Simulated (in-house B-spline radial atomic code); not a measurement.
# Excited states and polarisability of Nb³¹⁺ by several methods

Aim: excitation energies, oscillator strengths, polarisability and C6 of Nb³¹⁺ by linear response on several mean fields, with the cost of each.

Program: in-house B-spline radial atomic code version 1. Level of theory: linear response of a closed shell, each method with its own adiabatic kernel; spin-free one-electron X2C, finite nucleus; B-spline basis; no spin-orbit coupling, no double excitations; only terms of natural parity, (−1)^L, with L up to 3 are computed. These are calculated values, not measurements, unless marked.

### Step 1. The atom as given

| Item | Value |
| --- | --- |
| element | niobium (Z = 41) |
| charge | +31 |
| configuration | [He] 2s2 2p6 |
| runs | TDHF; PBE; BP86; RPBE; CAM-B3LYP; ωB97X |

The outer shells:

Nb³¹⁺
```
[He] core
2s [↑↓]
2p [↑↓][↑↓][↑↓]
```

Rows of excitations, here in order of energy, give L, multiplicity, 0 for full response or 1 for Tamm-Dancoff, hole, particle, weight of that channel, energy (hartree) and multipole strength; threshold is minus the highest occupied level of the method. polarisability lists the dipole (1), quadrupole (2) and octupole (3) values; f_sum adds the dipole strengths of the shells that respond, at most the outer three principal shells; real and imaginary give α at real and imaginary frequencies.

### Step 2. TDHF

Settings, as recorded:

```ini
Z = 41
electrons = 10.0
configuration = [He] 2s2 2p6
hamiltonian = x2c
method = hf
box_radius = 3.94
rms_radius = 4.324
intervals = 65
```

On the command line:

```bash
$ python run_td.py task.json out
```

One command runs all members of the session, one after another, from task.json.

The program writes no log. Results of the run, from its result record (rounded, main fields):

```text
{
  "status": "converged",
  "c6 [hartree bohr^6]": 3.38146e-05,
  "f_sum": 9.73246,
  "imaginary [hartree, bohr^3]": {
    "u": [0.0, 5.43, 12.7, 21.7, 36.2, 54.3, 81.5, 127.0, 181.0, 272.0, 453.0, 905.0],
    "alpha": [0.000661004, 0.000659021, 0.000650315, 0.000630821, 0.000583845, 0.000511017, 0.000401635, 0.000263765, 0.000167909, 9.04542e-05, 3.78245e-05, 1.06242e-05]
  },
  "real [hartree, bohr^3]": {"omega": [8.41, 21.0, 33.6, 46.2, 58.9, 67.3, 75.7], "alpha": [0.000665814, 0.000692305, 0.000748255, 0.000850861, 0.00104863, 0.00130054, 0.0018376]},
  "excitations": [
    [1, 3, 0, "2p", "3s", 0.999, 83.8612, 0.0],
    [1, 3, 1, "2p", "3s", 0.999, 83.8633, 0.0],
    [1, 1, 0, "2p", "3s", 0.998, 84.0839, 0.2062],
    [1, 1, 1, "2p", "3s", 0.998, 84.0852, 0.20462],
    [0, 3, 0, "2p", "3p", 0.991, 86.3952, 0.0],
    [0, 3, 1, "2p", "3p", 0.991, 86.3995, 0.0],
    [2, 3, 0, "2p", "3p", 0.999, 86.7824, 0.0],
    [2, 3, 1, "2p", "3p", 0.999, 86.7846, 0.0],
    [2, 1, 0, "2p", "3p", 0.999, 86.9724, 0.033252],
    [2, 1, 1, "2p", "3p", 0.999, 86.9731, 0.033148],
    [0, 1, 0, "2p", "3p", 0.998, 88.4548, 0.0],
    [0, 1, 1, "2p", "3p", 0.999, 88.4921, 0.0],
    [1, 3, 0, "2p", "3d", 0.997, 89.9836, 0.0],
    [1, 3, 1, "2p", "3d", 0.997, 89.9845, 0.0],
    [3, 3, 0, "2p", "3d", 1.0, 90.1593, 0.0],
    [3, 3, 1, "2p", "3d", 1.0, 90.1626, 0.0],
    [3, 1, 0, "2p", "3d", 1.0, 90.3985, 0.0042966],
    [3, 1, 1, "2p", "3d", 1.0, 90.3992, 0.0042917],
    [1, 1, 0, "2p", "3d", 0.996, 91.3811, 3.4354],
    [1, 1, 1, "2p", "3d", 0.995, 91.4009, 3.5127],
    "... 76 more rows left out ..."
  ],
  "polarisability [au]": {"1": 0.000661004, "2": 2.373079e-05, "3": 1.263578e-06},
  "threshold [hartree]": 148.9484,
  "highest [hartree]": ["2p", -148.9484],
  "lowest_empty [hartree]": -61.92443,
  "responding_from_n": 1,
  "orbital_gaps [hartree]": {"2p-3s": 87.02392, "2p-3p": 90.12171, "2p-3d": 93.81683, "2p-4f": 118.8241}
}
```

Run time: 0.4 s. Hardware: 1 thread of Arm Neoverse N1, shared host; peak memory 0.12 GiB.

The first dipole-allowed state is 2p→3s ¹P, 2288.0 eV (f = 0.206). α = 0.0006610 bohr³.

The states in eV; those that feel the box are left out:

| state | weight | full (eV) | Tamm-Dancoff (eV) | f |
| --- | --- | --- | --- | --- |
| 2p→3s ³P | 1.00 | 2282.0 | 2282.0 | - |
| 2p→3s ¹P | 1.00 | 2288.0 | 2288.1 | 0.206 |
| 2p→3p ³S | 0.99 | 2350.9 | 2351.0 | - |
| 2p→3p ³D | 1.00 | 2361.5 | 2361.5 | - |
| 2p→3p ¹D | 1.00 | 2366.6 | 2366.7 | - |
| 2p→3p ¹S | 1.00 | 2407.0 | 2408.0 | - |
| 2p→3d ³P | 1.00 | 2448.6 | 2448.6 | - |
| 2p→3d ³F | 1.00 | 2453.4 | 2453.4 | - |
| 2p→3d ¹F | 1.00 | 2459.9 | 2459.9 | - |
| 2p→3d ¹P | 1.00 | 2486.6 | 2487.1 | 3.44 |
| 2s→3s ³S | 0.99 | 2567.5 | 2567.5 | - |
| 2s→3s ¹S | 1.00 | 2579.8 | 2580.0 | - |
| 2s→3p ³P | 1.00 | 2647.6 | 2647.6 | - |
| 2s→3p ¹P | 1.00 | 2652.4 | 2652.4 | 0.431 |

### Step 3. PBE

Settings: those of step 2 with these lines changed.

```diff
@@ -4,3 +4,3 @@
 hamiltonian = x2c
-method = hf
+method = pbe,pbe
 box_radius = 3.94
```

Result record:

```text
{
  "status": "converged",
  "c6 [hartree bohr^6]": 3.420907e-05,
  "f_sum": 9.73252,
  "excitations": [
    [1, 3, 0, "2p", "3s", 1.0, 82.7286, 0.0],
    [1, 3, 1, "2p", "3s", 1.0, 82.7291, 0.0],
    [1, 1, 0, "2p", "3s", 0.999, 82.9368, 0.17142],
    [1, 1, 1, "2p", "3s", 0.999, 82.9384, 0.16973],
    [0, 3, 0, "2p", "3p", 0.999, 85.4683, 0.0],
    [0, 3, 1, "2p", "3p", 1.0, 85.47, 0.0],
    [2, 3, 0, "2p", "3p", 1.0, 85.6386, 0.0],
    [2, 3, 1, "2p", "3p", 1.0, 85.6393, 0.0],
    [2, 1, 0, "2p", "3p", 1.0, 85.8204, 0.030806],
    [2, 1, 1, "2p", "3p", 1.0, 85.8205, 0.030759],
    [0, 1, 0, "2p", "3p", 0.979, 87.2769, 0.0],
    [0, 1, 1, "2p", "3p", 0.979, 87.3149, 0.0],
    [1, 3, 0, "2p", "3d", 1.0, 89.0592, 0.0],
    [1, 3, 1, "2p", "3d", 1.0, 89.0602, 0.0],
    [3, 3, 0, "2p", "3d", 1.0, 89.1147, 0.0],
    [3, 3, 1, "2p", "3d", 1.0, 89.116, 0.0],
    "... 80 more rows left out ..."
  ],
  "polarisability [au]": {"1": 0.0006667339, "2": 2.416001e-05, "3": 1.294377e-06},
  "threshold [hartree]": 145.8174,
  "highest [hartree]": ["2p", -145.8174],
  "lowest_empty [hartree]": -62.9894,
  "orbital_gaps [hartree]": {"2p-3s": 82.82801, "2p-3p": 85.79667, "2p-3d": 89.34116, "2p-4f": 115.248}
}
```

Run time: 0.3 s. Hardware: 1 thread of Arm Neoverse N1, shared host; peak memory 0.12 GiB.

Lowest ¹P state: 2p→3s ¹P at 2256.8 eV, oscillator strength 0.171. α = 0.0006667 bohr³.

### Step 4. BP86

Settings: those of step 3 with these lines changed.

```diff
@@ -4,3 +4,3 @@
 hamiltonian = x2c
-method = pbe,pbe
+method = b88,p86
 box_radius = 3.94
```

Result record:

```text
{
  "status": "converged",
  "c6 [hartree bohr^6]": 3.41726e-05,
  "f_sum": 9.73245,
  "excitations": [
    [1, 3, 0, "2p", "3s", 1.0, 82.8322, 0.0],
    [1, 3, 1, "2p", "3s", 1.0, 82.8327, 0.0],
    [1, 1, 0, "2p", "3s", 0.999, 83.034, 0.17405],
    [1, 1, 1, "2p", "3s", 0.999, 83.0355, 0.17218],
    [0, 3, 0, "2p", "3p", 0.999, 85.575, 0.0],
    [0, 3, 1, "2p", "3p", 0.999, 85.5768, 0.0],
    [2, 3, 0, "2p", "3p", 1.0, 85.7343, 0.0],
    [2, 3, 1, "2p", "3p", 1.0, 85.7351, 0.0],
    "... 88 more rows left out ..."
  ],
  "polarisability [au]": {"1": 0.0006662106, "2": 2.412573e-05, "3": 1.291342e-06},
  "threshold [hartree]": 145.8507,
  "highest [hartree]": ["2p", -145.8507],
  "lowest_empty [hartree]": -62.91735,
  "orbital_gaps [hartree]": {"2p-3s": 82.93331, "2p-3p": 85.90095, "2p-3d": 89.43252, "2p-4f": 115.2448}
}
```

Wall time 0.3 s (1 thread of Arm Neoverse N1, shared host); peak memory 0.12 GiB.

Lowest ¹P state: 2p→3s ¹P at 2259.5 eV, oscillator strength 0.174. α = 0.0006662 bohr³.

### Step 5. RPBE

Settings: those of step 4 with these lines changed.

```diff
@@ -4,3 +4,3 @@
 hamiltonian = x2c
-method = b88,p86
+method = rpbe,pbe
 box_radius = 3.94
```

Result record:

```text
{
  "status": "converged",
  "c6 [hartree bohr^6]": 3.420257e-05,
  "f_sum": 9.73249,
  "excitations": [
    [1, 3, 0, "2p", "3s", 1.0, 82.6775, 0.0],
    [1, 3, 1, "2p", "3s", 1.0, 82.678, 0.0],
    [1, 1, 0, "2p", "3s", 0.999, 82.8857, 0.16952],
    [1, 1, 1, "2p", "3s", 0.999, 82.8874, 0.16787],
    [0, 3, 0, "2p", "3p", 1.0, 85.4392, 0.0],
    [0, 3, 1, "2p", "3p", 1.0, 85.4412, 0.0],
    [2, 3, 0, "2p", "3p", 1.0, 85.5998, 0.0],
    [2, 3, 1, "2p", "3p", 1.0, 85.6007, 0.0],
    [2, 1, 0, "2p", "3p", 1.0, 85.7814, 0.03074],
    [2, 1, 1, "2p", "3p", 1.0, 85.7816, 0.030697],
    [0, 1, 0, "2p", "3p", 0.978, 87.2416, 0.0],
    [0, 1, 1, "2p", "3p", 0.979, 87.2793, 0.0],
    [1, 3, 0, "2p", "3d", 1.0, 89.0426, 0.0],
    [1, 3, 1, "2p", "3d", 1.0, 89.0438, 0.0],
    [3, 3, 0, "2p", "3d", 1.0, 89.0879, 0.0],
    [3, 3, 1, "2p", "3d", 1.0, 89.0894, 0.0],
    "... 80 more rows left out ..."
  ],
  "polarisability [au]": {"1": 0.000666649, "2": 2.415623e-05, "3": 1.294736e-06},
  "threshold [hartree]": 145.8193,
  "highest [hartree]": ["2p", -145.8193],
  "lowest_empty [hartree]": -63.04777,
  "orbital_gaps [hartree]": {"2p-3s": 82.7715, "2p-3p": 85.75544, "2p-3d": 89.3189, "2p-4f": 115.2246}
}
```

Wall time 0.3 s (1 thread of Arm Neoverse N1, shared host); peak memory 0.12 GiB.

Lowest ¹P state: 2p→3s ¹P at 2255.4 eV, oscillator strength 0.170. α = 0.0006666 bohr³.

### Step 6. CAM-B3LYP

Settings: those of step 5 with these lines changed.

```diff
@@ -4,3 +4,3 @@
 hamiltonian = x2c
-method = rpbe,pbe
+method = camb3lyp
 box_radius = 3.94
```

Result record:

```text
{
  "status": "converged",
  "c6 [hartree bohr^6]": 3.411381e-05,
  "f_sum": 9.73247,
  "excitations": [
    [1, 3, 0, "2p", "3s", 1.0, 82.5426, 0.0],
    [1, 3, 1, "2p", "3s", 1.0, 82.5434, 0.0],
    [1, 1, 0, "2p", "3s", 0.999, 82.8428, 0.1593],
    [1, 1, 1, "2p", "3s", 0.999, 82.8447, 0.15773],
    [0, 3, 0, "2p", "3p", 0.998, 85.2495, 0.0],
    [0, 3, 1, "2p", "3p", 0.998, 85.2521, 0.0],
    [2, 3, 0, "2p", "3p", 1.0, 85.4905, 0.0],
    [2, 3, 1, "2p", "3p", 1.0, 85.4915, 0.0],
    [2, 1, 0, "2p", "3p", 1.0, 85.7761, 0.030168],
    [2, 1, 1, "2p", "3p", 1.0, 85.7767, 0.030154],
    [0, 1, 0, "2p", "3p", 0.979, 87.294, 0.0],
    [0, 1, 1, "2p", "3p", 0.979, 87.3318, 0.0],
    "... 84 more rows left out ..."
  ],
  "polarisability [au]": {"1": 0.0006653871, "2": 2.406849e-05, "3": 1.288338e-06},
  "threshold [hartree]": 146.5326,
  "highest [hartree]": ["2p", -146.5326],
  "lowest_empty [hartree]": -63.12436,
  "orbital_gaps [hartree]": {"2p-3s": 83.40826, "2p-3p": 86.44165, "2p-3d": 90.17658, "2p-4f": 115.1812}
}
```

It took 0.6 s on 1 thread of Arm Neoverse N1, shared host; peak memory 0.12 GiB.

Lowest ¹P state: 2p→3s ¹P at 2254.3 eV, oscillator strength 0.159. α = 0.0006654 bohr³.

### Step 7. ωB97X

Settings: those of step 6 with these lines changed.

```diff
@@ -4,3 +4,3 @@
 hamiltonian = x2c
-method = camb3lyp
+method = wb97x
 box_radius = 3.94
```

Result record:

```text
{
  "status": "not_converged",
  "warnings": ["the mean field did not converge"]
}
```

It took 2.3 s on 1 thread of Arm Neoverse N1, shared host; peak memory 0.12 GiB.

The mean field did not converge within its cap, so no response follows.

### Step 8. What came out

| run | threshold (eV) | 2p→3s ¹P (eV) | 2p→3s ³P, Tamm-Dancoff (eV) | α (bohr³) | C6 (hartree bohr⁶) | time |
| --- | --- | --- | --- | --- | --- | --- |
| TDHF | 4053.1 | 2288.0 | 2282.0 | 0.0006610 | 3.381e-05 | 0.4 s |
| PBE | 3967.9 | 2256.8 | 2251.2 | 0.0006667 | 3.421e-05 | 0.3 s |
| BP86 | 3968.8 | 2259.5 | 2254.0 | 0.0006662 | 3.417e-05 | 0.3 s |
| RPBE | 3967.9 | 2255.4 | 2249.8 | 0.0006666 | 3.420e-05 | 0.3 s |
| CAM-B3LYP | 3987.4 | 2254.3 | 2246.1 | 0.0006654 | 3.411e-05 | 0.6 s |
| ωB97X | not converged | - | - | - | - | 2.3 s |

What this shows: α runs from 0.000661 (TDHF) to 0.000667 bohr³ (PBE). The semilocal functionals put the threshold at 3967.9 to 3968.8 eV, under Hartree-Fock's 4053.1 eV, through self-interaction. Spin-orbit coupling, absent here, splits and mixes these terms strongly in an ion this highly charged, so they need not match single real levels.
